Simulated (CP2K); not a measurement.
Crystal: MoSe.

```
CELL_PARAMETERS angstrom
3.47067 0.00000 0.00000
-1.73533 3.00569 0.00000
0.00000 0.00000 4.37280
ATOMIC_POSITIONS crystal
Mo 0.66667 0.33333 0.02544
Se 0.33333 0.66667 0.11843
```

The cell was built by a generator and needn't be a form met in nature.

Base run:

```yaml
Program: CP2K 2026.2
Functional: PBE
Potentials_or_basis: POTENTIAL_UZH Mo GTH-PBE-q14, Se GTH-PBE-q6; ccGRB-D basis
Density_cutoff: 6123 eV
k_mesh: 9 × 9 × 6
Occupations: fermi-dirac, width 0.05 eV
Spin: no spin polarisation
```

Its results: band gap on the k mesh none (metal or under the smearing width); pressure 78.8 GPa; largest force 6.832 eV/Å.

Question: The run is repeated on the same cell with these changes: potentials or basis from POTENTIAL_UZH Mo GTH-PBE-q14, Se GTH-PBE-q6; ccGRB-D basis to POTENTIAL_UZH Mo GTH-PBE-q14, Se GTH-PBE-q6; TZVP-MOLOPT-PBE-GTH basis; basis sets from Mo ccGRB-D-q14, Se ccGRB-D-q6 to Mo TZVP-MOLOPT-PBE-GTH-q14, Se TZVP-MOLOPT-PBE-GTH-q6. What comes out?

Answer: Band gap on the k mesh none (metal or under the smearing width); pressure 74.1 GPa; largest force 6.560 eV/Å.

Caveats: the pressure on the cell as given is tens of GPa; this functional lacks dispersion, which binds the layers, so the pressure and a relaxed spacing across them are unreliable; the basis of atomic orbitals isn't converged, which shifts pressures, moduli and gaps; forces of over 1 eV/Å show positions far from the minimum, so gaps and moduli don't describe the material at rest.

Run times: of two timed runs behind this (inputs of 2 atoms), the shorter needed 18 s of wall time and the longer 41 s, on one thread of Arm Neoverse V2. Launch command: `OMP_NUM_THREADS=1 cp2k.psmp -i mose_charges.inp -o mose_charges.out`. The hosts were shared with other jobs, which can slow a run.
